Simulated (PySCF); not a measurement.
# C3H9AlO (AlH2(OiPr)): the cost of one run

Program: PySCF 2.14.0. Level of theory: levels as typed in each script, gas phase, geometry from GFN2-xTB. These are calculated values, not measurements.

## (1) Starting geometry

14 atoms, charge 0, spin multiplicity 1.

Bond lengths: Al1–H2 1.534 Å, Al1–H3 1.534 Å, Al1–O4 1.638 Å, O4–C5 1.403 Å, C5–C6 1.526 Å, C5–C7 1.526 Å, C5–H8 1.099 Å, C6–H9 1.088 Å, C6–H10 1.087 Å, C6–H11 1.088 Å, C7–H12 1.088 Å, C7–H13 1.088 Å, C7–H14 1.087 Å. Angles: H2–Al1–H3 120.2°, H2–Al1–O4 119.3°, H3–Al1–O4 120.5°, Al1–O4–C5 176.3°, O4–C5–C6 109.7°, O4–C5–C7 109.8°, O4–C5–H8 107.8°, C6–C5–C7 111.2°, C6–C5–H8 109.2°, C7–C5–H8 109.2°, C5–C6–H9 109.6°, C5–C6–H10 110.4°, C5–C6–H11 109.9°, H9–C6–H10 109.3°, H9–C6–H11 108.6°, H10–C6–H11 109.1°, C5–C7–H12 109.8°, C5–C7–H13 109.6° and more.

Geometry (Å):

```
Al    2.04445   -0.01137    0.08971
H     3.01964    0.63952   -0.89910
H     2.57042   -0.68594    1.36292
O     0.43899    0.01070   -0.23643
C    -0.95091    0.02622   -0.42551
C    -1.54855    1.25251    0.25937
C    -1.56065   -1.26250    0.11986
H    -1.14228    0.08680   -1.50631
H    -1.35661    1.20294    1.32925
H    -2.62090    1.29594    0.08906
H    -1.08869    2.15641   -0.13397
H    -1.09462   -2.12179   -0.35733
H    -1.38607   -1.32423    1.19176
H    -2.63000   -1.28482   -0.07345
```

## (2) Density, bond paths and surface potential (B3LYP/def2-svp)

input.py

```python
import numpy as np
from pyscf import gto, scf, dft
from pyscf.scf import atom_ks, atom_hf
from scipy.linalg import block_diag

def solve(mol, dm0=None, hcore=None):
    mf = (dft.UKS if mol.spin else dft.RKS)(mol, xc='b3lyp')
    mf.grids.level = 3
    mf = mf.density_fit(auxbasis='def2-universal-jkfit')
    mf.conv_tol, mf.max_cycle = 1e-8, 80
    if hcore is not None:
        mf.get_hcore = lambda *args: hcore
    mf.kernel(dm0)
    if not mf.converged:
        mf = mf.newton().run(mf.mo_coeff, mf.mo_occ, max_cycle=30)
    assert mf.converged, 'SCF not converged'
    return mf

mol = gto.M(atom='''
Al     2.04445    -0.01137     0.08971
H      3.01964     0.63952    -0.89910
H      2.57042    -0.68594     1.36292
O      0.43899     0.01070    -0.23643
C     -0.95091     0.02622    -0.42551
C     -1.54855     1.25251     0.25937
C     -1.56065    -1.26250     0.11986
H     -1.14228     0.08680    -1.50631
H     -1.35661     1.20294     1.32925
H     -2.62090     1.29594     0.08906
H     -1.08869     2.15641    -0.13397
H     -1.09462    -2.12179    -0.35733
H     -1.38607    -1.32423     1.19176
H     -2.63000    -1.28482    -0.07345
''', basis='def2-svp', charge=0, spin=0, verbose=4)
mf = solve(mol)
mf.analyze()
# spherically averaged free atoms, for the promolecule
atm = atom_ks.get_atm_nrks(mol, xc='b3lyp')
pro = block_diag(*[(atm[a[0]][2] * atm[a[0]][3]) @ atm[a[0]][2].T for a in mol._atom])
np.savez('result.npz', e=mf.e_tot, c=mf.mo_coeff, occ=mf.mo_occ, eps=mf.mo_energy, pro=pro, dip=mf.dip_moment(verbose=0), s2=mf.spin_square()[0])
```

Started as:

```
> OMP_NUM_THREADS=1 python input.py
```

What time and memory should one allow on 1 thread of Intel Xeon Platinum 8375C at 2.90GHz (Ice Lake), shared host?

About 11 s, with a peak of 0.49 GiB.
